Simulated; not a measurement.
# ClCuH₃N: an energy map over bond length N1–H5 and angle H4–N1–H5

How does the energy of ClCuH3N, SMILES [NH3+][Cu-][Cl] change over two coordinates at once? A grid of runs gives the map.

Method: RKS PBE0-D4/def2-TZVP; program: unnamed code.

### 1 Starting geometry

SMILES `[NH3+][Cu-][Cl]`, 6 atoms, charge 0, spin multiplicity 1.

Atoms are counted from 1 here; the program's logs count them from 0.

Bond lengths: N1–Cu2 1.931 Å, N1–H4 1.031 Å, N1–H5 1.031 Å, N1–H6 1.031 Å, Cu2–Cl3 2.090 Å. Angles: Cu2–N1–H4 112.0°, Cu2–N1–H5 112.5°, Cu2–N1–H6 112.5°, H4–N1–H5 106.5°, H4–N1–H6 106.5°, H5–N1–H6 106.5°, N1–Cu2–Cl3 179.7°.

Geometry (Å):

```xyz
6
ClCuH3N
N    -0.7547   -0.0183    0.2234
Cu    1.0929    0.0077   -0.3369
Cl    3.0933    0.0237   -0.9437
H    -1.1657   -0.9621    0.1585
H    -1.3499    0.5995   -0.3493
H    -0.8739    0.2855    1.2019
```

This geometry comes from a loose relaxation at PBE in a small basis, which is not shown.

### 2 Geometry optimisation

The input, input.yaml:

```yaml
crystal:
  periodic: [false, false, false]
  atoms:
    - { symbol: "N", position_ang: [-0.75472, -0.018325, 0.223413] }
    - { symbol: Cu, position_ang: [1.092892, 0.00768, -0.336909] }
    - { symbol: Cl, position_ang: [3.093307, 0.023651, -0.94371] }
    - { symbol: H, position_ang: [-1.165691, -0.962054, 0.158525] }
    - { symbol: H, position_ang: [-1.349871, 0.599526, -0.349289] }
    - { symbol: H, position_ang: [-0.873916, 0.285522, 1.20187] }
basis:
  gaussian: { orbitals: def2-TZVP }
hamiltonian:
  xc: pbe0
  dispersion: d4
output:
  forces: true
relax:
  f_tol: 0.003
  max_steps: 120
```

Command:

```console
dft run input.yaml --threads 1 --pin off --max-ram 2560MiB --backend cpu --events-out ev --progress --plain --runs-dir out
```

What it wrote (excerpt; [...] marks lines left out):

```text
Warning: RAYON_NUM_THREADS=1 ignored (pool sized by the plan → 1); use --threads N
[...]
Functional definition: PBE0
[...]
1097 factors; their error is unknown
[...]
mean field -58693.63054705 eV, -2156.9511386323 hartree, gradient 4.8e-5 eV, S^2 0.000000; 0 other end points of the search recorded, 0 dependent functions left out
[...]
reference -58693.63057948 eV, -2156.9511398242 hartree; 28, 28 occupied and 103, 103 virtual orbitals, 1097 factors
relax step   1: F+E_penalty+E_count = -58693.70751642 eV  Δ(F+E_penalty+E_count) = +0.000e0 eV  max|allowed force component| = 8.407e-1 eV/Å  Δτ_max = 0.0000 Å  (29 SCF iters, accepted)
[...]
relax step   4: F+E_penalty+E_count = -58693.72526132 eV  Δ(F+E_penalty+E_count) = -3.237e-4 eV  max|allowed force component| = 3.438e-3 eV/Å  Δτ_max = 0.0040 Å  (33 SCF iters, accepted)
[...]
relax step   5: F+E_penalty+E_count = -58693.72526302 eV  Δ(F+E_penalty+E_count) = -1.702e-6 eV  max|allowed force component| = 2.750e-4 eV/Å  Δτ_max = 0.0008 Å  (23 SCF iters, accepted)
1097 factors; their error is unknown
[...]
mean field -58693.64820042 eV, -2156.9517873819 hartree, gradient 1.7e-5 eV, S^2 0.000000; 1 other end points of the search recorded, 0 dependent functions left out
[...]
reference -58693.64823278 eV, -2156.9517885709 hartree; 28, 28 occupied and 103, 103 virtual orbitals, 1097 factors
Total energy: -58693.72529538 eV, -2156.9546205692 hartree
Atom 0 at    -0.765796    -0.020371     0.226662 Å, force     0.000041    -0.000195    -0.000046 eV/Å
Atom 1 at     1.089552     0.003052    -0.335958 Å, force    -0.000275    -0.000036     0.000105 eV/Å
Atom 2 at     3.080669     0.027988    -0.939741 Å, force     0.000207     0.000053    -0.000067 eV/Å
Atom 3 at    -1.162103    -0.952505     0.159221 Å, force    -0.000042     0.000055     0.000026 eV/Å
Atom 4 at    -1.335105     0.594393    -0.346422 Å, force     0.000014     0.000081    -0.000071 eV/Å
Atom 5 at    -0.865217     0.283443     1.190138 Å, force     0.000054     0.000041     0.000053 eV/Å
Dipole moment:    -1.798021    -0.022630     0.545229 e Å
```

Wall time 30 s (1 thread of Intel Xeon Platinum 8488C (Sapphire Rapids), shared host); peak memory 0.29 GiB.

Along the way:

```csv
step,energy from step 1 (eV),largest force component (eV/Å)
1,0.0000,0.8407
2,-0.0154,0.3585
3,-0.0174,0.0893
4,-0.0177,0.0034
5,-0.0177,0.0003
```

Close pairs (by a distance rule), those that changed most:

```csv
bond,before (Å),after (Å),change (Å)
N1–H5,1.031,1.015,-0.016
N1–H6,1.031,1.015,-0.016
N1–H4,1.031,1.015,-0.016
Cu2–Cl3,2.090,2.081,-0.010
N1–Cu2,1.931,1.939,+0.008
```

### 3 Setting up the map

- bond length N1–H5: 9 values from 0.853 to 1.320 Å
- angle H4–N1–H5: 9 values from 72.4 to 142.4 °

Nothing else is relaxed (all other coordinates rigid). Energies count from the relaxed molecule at the same level. Points are written as (first, second).

Below, 3 of the grid's runs; all are launched alike.

### 4 Point (1.028 Å, 107.4°)

The input, input.yaml:

```yaml
crystal:
  periodic: [false, false, false]
  atoms:
    - { symbol: "N", position_ang: [-0.765796, -0.020371, 0.226662] }
    - { symbol: Cu, position_ang: [1.089552, 0.003052, -0.335958] }
    - { symbol: Cl, position_ang: [3.080669, 0.027988, -0.939741] }
    - { symbol: H, position_ang: [-1.162555, -0.952284, 0.15883] }
    - { symbol: H, position_ang: [-1.342327, 0.602192, -0.353692] }
    - { symbol: H, position_ang: [-0.865217, 0.283443, 1.190138] }
basis:
  gaussian: { orbitals: def2-TZVP }
hamiltonian:
  xc: pbe0
  dispersion: d4
output:
  forces: true
```

Command:

```console
dft run input.yaml --threads 1 --pin off --max-ram 2560MiB --backend cpu --events-out ev --progress --plain --runs-dir out
```

What it wrote (excerpt; [...] marks lines left out):

```text
Warning: RAYON_NUM_THREADS=1 ignored (pool sized by the plan → 1); use --threads N
[...]
[... 1 set-up line as earlier in the session ...]
[...]
1097 factors; their error is unknown
[...]
mean field -58693.64467610 eV, -2156.9516578654 hartree, gradient 4.6e-5 eV, S^2 0.000000; 0 other end points of the search recorded, 0 dependent functions left out
[...]
reference -58693.64470847 eV, -2156.9516590551 hartree; 28, 28 occupied and 103, 103 virtual orbitals, 1097 factors
Total energy: -58693.72175274 eV, -2156.9544903797 hartree
Atom 0 at    -0.765796    -0.020371     0.226662 Å, force    -0.271685     0.314907    -0.302616 eV/Å
Atom 1 at     1.089552     0.003052    -0.335958 Å, force    -0.006440     0.002239    -0.001293 eV/Å
Atom 2 at     3.080669     0.027988    -0.939741 Å, force     0.000546    -0.000256     0.000268 eV/Å
Atom 3 at    -1.162555    -0.952284     0.158830 Å, force    -0.009446     0.004399    -0.005224 eV/Å
Atom 4 at    -1.342327     0.602192    -0.353692 Å, force     0.297669    -0.329894     0.313091 eV/Å
Atom 5 at    -0.865217     0.283443     1.190138 Å, force    -0.010644     0.008604    -0.004226 eV/Å
Dipole moment:    -1.799021    -0.021107     0.543655 e Å
```

Wall time 4.7 s (1 thread of Intel Xeon Platinum 8488C (Sapphire Rapids), shared host); peak memory 0.29 GiB.

Energy on the map's scale: 0.0035 eV.

### 5 Point (1.086 Å, 116.2°)

input.yaml: that of step 4 with these lines changed.

```diff
@@ -6,4 +6,4 @@
     - { symbol: Cl, position_ang: [3.080669, 0.027988, -0.939741] }
-    - { symbol: H, position_ang: [-1.162555, -0.952284, 0.15883] }
-    - { symbol: H, position_ang: [-1.342327, 0.602192, -0.353692] }
+    - { symbol: H, position_ang: [-1.04759, -0.995196, 0.254759] }
+    - { symbol: H, position_ang: [-1.374855, 0.637317, -0.386436] }
     - { symbol: H, position_ang: [-0.865217, 0.283443, 1.190138] }
```

Command:

```console
dft run input.yaml --threads 1 --pin off --max-ram 2560MiB --backend cpu --events-out ev --progress --plain --runs-dir out
```

What it wrote (excerpt; [...] marks lines left out):

```text
Warning: RAYON_NUM_THREADS=1 ignored (pool sized by the plan → 1); use --threads N
[...]
[... 1 set-up line as earlier in the session ...]
[...]
1097 factors; their error is unknown
[...]
mean field -58693.48370062 eV, -2156.9457421255 hartree, gradient 5.2e-5 eV, S^2 0.000000; 0 other end points of the search recorded, 0 dependent functions left out
[...]
reference -58693.48373298 eV, -2156.9457433150 hartree; 28, 28 occupied and 103, 103 virtual orbitals, 1097 factors
Total energy: -58693.56077762 eV, -2156.9485746531 hartree
Atom 0 at    -0.765796    -0.020371     0.226662 Å, force    -0.729538     1.465203    -0.724977 eV/Å
Atom 1 at     1.089552     0.003052    -0.335958 Å, force     0.000907     0.095613    -0.007325 eV/Å
Atom 2 at     3.080669     0.027988    -0.939741 Å, force     0.002383    -0.013158     0.000276 eV/Å
Atom 3 at    -1.047590    -0.995196     0.254759 Å, force    -0.505287     0.152283    -0.623423 eV/Å
Atom 4 at    -1.374855     0.637317    -0.386436 Å, force     1.171548    -2.018212     1.385992 eV/Å
Atom 5 at    -0.865217     0.283443     1.190138 Å, force     0.059986     0.318271    -0.030544 eV/Å
Dipole moment:    -1.778325    -0.022505     0.552599 e Å
```

It took 4.8 s on 1 thread of Intel Xeon Platinum 8488C (Sapphire Rapids), shared host; peak memory 0.29 GiB.

That is 0.16 eV from the zero.

### 6 The run at (1.320 Å, 81.2°)

input.yaml: that of step 5 with these lines changed.

```diff
@@ -6,4 +6,4 @@
     - { symbol: Cl, position_ang: [3.080669, 0.027988, -0.939741] }
-    - { symbol: H, position_ang: [-1.04759, -0.995196, 0.254759] }
-    - { symbol: H, position_ang: [-1.374855, 0.637317, -0.386436] }
+    - { symbol: H, position_ang: [-1.440095, -0.701038, -0.10874] }
+    - { symbol: H, position_ang: [-1.506089, 0.779029, -0.51854] }
     - { symbol: H, position_ang: [-0.865217, 0.283443, 1.190138] }
```

Command:

```console
dft run input.yaml --threads 1 --pin off --max-ram 2560MiB --backend cpu --events-out ev --progress --plain --runs-dir out
```

What it wrote (excerpt; [...] marks lines left out):

```text
Warning: RAYON_NUM_THREADS=1 ignored (pool sized by the plan → 1); use --threads N
[...]
[... 1 set-up line as earlier in the session ...]
[...]
1097 factors; their error is unknown
[...]
mean field -58692.18105317 eV, -2156.8978707148 hartree, gradient 1.4e-5 eV, S^2 0.000000; 0 other end points of the search recorded, 0 dependent functions left out
[...]
reference -58692.18108528 eV, -2156.8978718949 hartree; 28, 28 occupied and 103, 103 virtual orbitals, 1097 factors
Total energy: -58692.25941351 eV, -2156.9007504042 hartree
Atom 0 at    -0.765796    -0.020371     0.226662 Å, force    -2.829816     3.378590    -4.173668 eV/Å
Atom 1 at     1.089552     0.003052    -0.335958 Å, force    -0.286549    -0.077876    -0.072719 eV/Å
Atom 2 at     3.080669     0.027988    -0.939741 Å, force     0.006053     0.005748     0.023750 eV/Å
Atom 3 at    -1.440095    -0.701038    -0.108740 Å, force     0.480619    -1.200472     1.195841 eV/Å
Atom 4 at    -1.506089     0.779029    -0.518540 Å, force     3.327679    -1.900613     3.133982 eV/Å
Atom 5 at    -0.865217     0.283443     1.190138 Å, force    -0.697986    -0.205377    -0.107186 eV/Å
Dipole moment:    -1.848837     0.046183     0.467366 e Å
```

It took 5.8 s on 1 thread of Intel Xeon Platinum 8488C (Sapphire Rapids), shared host; peak memory 0.29 GiB.

On the map this point reads 1.47 eV.

### 7 The map

81 points were computed. Energies in eV, from the relaxed molecule at the same level:

```csv
"angle H4–N1–H5 (°) ↓, bond length N1–H5 (Å) →",0.853,0.911,0.969,1.028,1.086,1.145,1.203,1.261,1.320
142.4,1.61,1.10,0.87,0.85,0.97,1.18,1.46,1.77,2.11
133.7,1.27,0.76,0.53,0.50,0.61,0.83,1.10,1.40,1.74
124.9,1.01,0.50,0.26,0.23,0.34,0.55,0.81,1.12,1.45
116.2,0.87,0.34,0.10,0.06,0.16,0.36,0.62,0.92,1.25
107.4,0.83,0.30,0.05,0.00,0.10,0.29,0.54,0.83,1.15
98.7,0.92,0.38,0.12,0.06,0.14,0.32,0.56,0.84,1.15
89.9,1.15,0.59,0.32,0.24,0.31,0.47,0.70,0.96,1.26
81.2,1.50,0.93,0.64,0.55,0.60,0.74,0.95,1.19,1.47
72.4,2.01,1.42,1.11,0.99,1.01,1.13,1.31,1.53,1.78
```

The dipole moment (D) at each point:

```csv
"angle H4–N1–H5 (°) ↓, bond length N1–H5 (Å) →",0.853,0.911,0.969,1.028,1.086,1.145,1.203,1.261,1.320
142.4,8.47,8.49,8.51,8.53,8.55,8.56,8.57,8.57,8.55
133.7,8.64,8.66,8.68,8.69,8.71,8.72,8.72,8.72,8.70
124.9,8.78,8.80,8.81,8.83,8.84,8.85,8.85,8.84,8.83
116.2,8.90,8.91,8.93,8.94,8.95,8.95,8.95,8.94,8.92
107.4,8.99,9.01,9.02,9.03,9.03,9.04,9.03,9.02,9.00
98.7,9.07,9.08,9.09,9.10,9.11,9.11,9.10,9.09,9.07
89.9,9.13,9.15,9.16,9.17,9.17,9.17,9.17,9.15,9.12
81.2,9.19,9.20,9.22,9.23,9.23,9.23,9.22,9.20,9.16
72.4,9.24,9.26,9.27,9.28,9.28,9.28,9.26,9.24,9.19
```

### 8 Outcome

| quantity | value |
| --- | --- |
| lowest point | (1.028 Å, 107.4°), 0.0035 eV |
| highest computed point | (1.320 Å, 142.4°), 2.10 eV above the lowest |
| dipole moment (D) | 8.47 at (0.853 Å, 142.4°) to 9.28 at (1.086 Å, 72.4°); 9.03 at the lowest point |
| time for the whole task | 8.2 min on 1 thread, shared host |

**Reading.** The lowest computed point is at (1.028 Å, 107.4°), 0.0035 eV from the relaxed molecule at the same level. The grid is coarse, so the lowest point of the scanned range may lie between grid points; coordinates that were held can hide deeper minima. The grid shows no other well, apart from its symmetry copies. The highest computed point, (1.320 Å, 142.4°), lies 2.10 eV above the lowest. Round the minimum the two coordinates are nearly uncoupled.
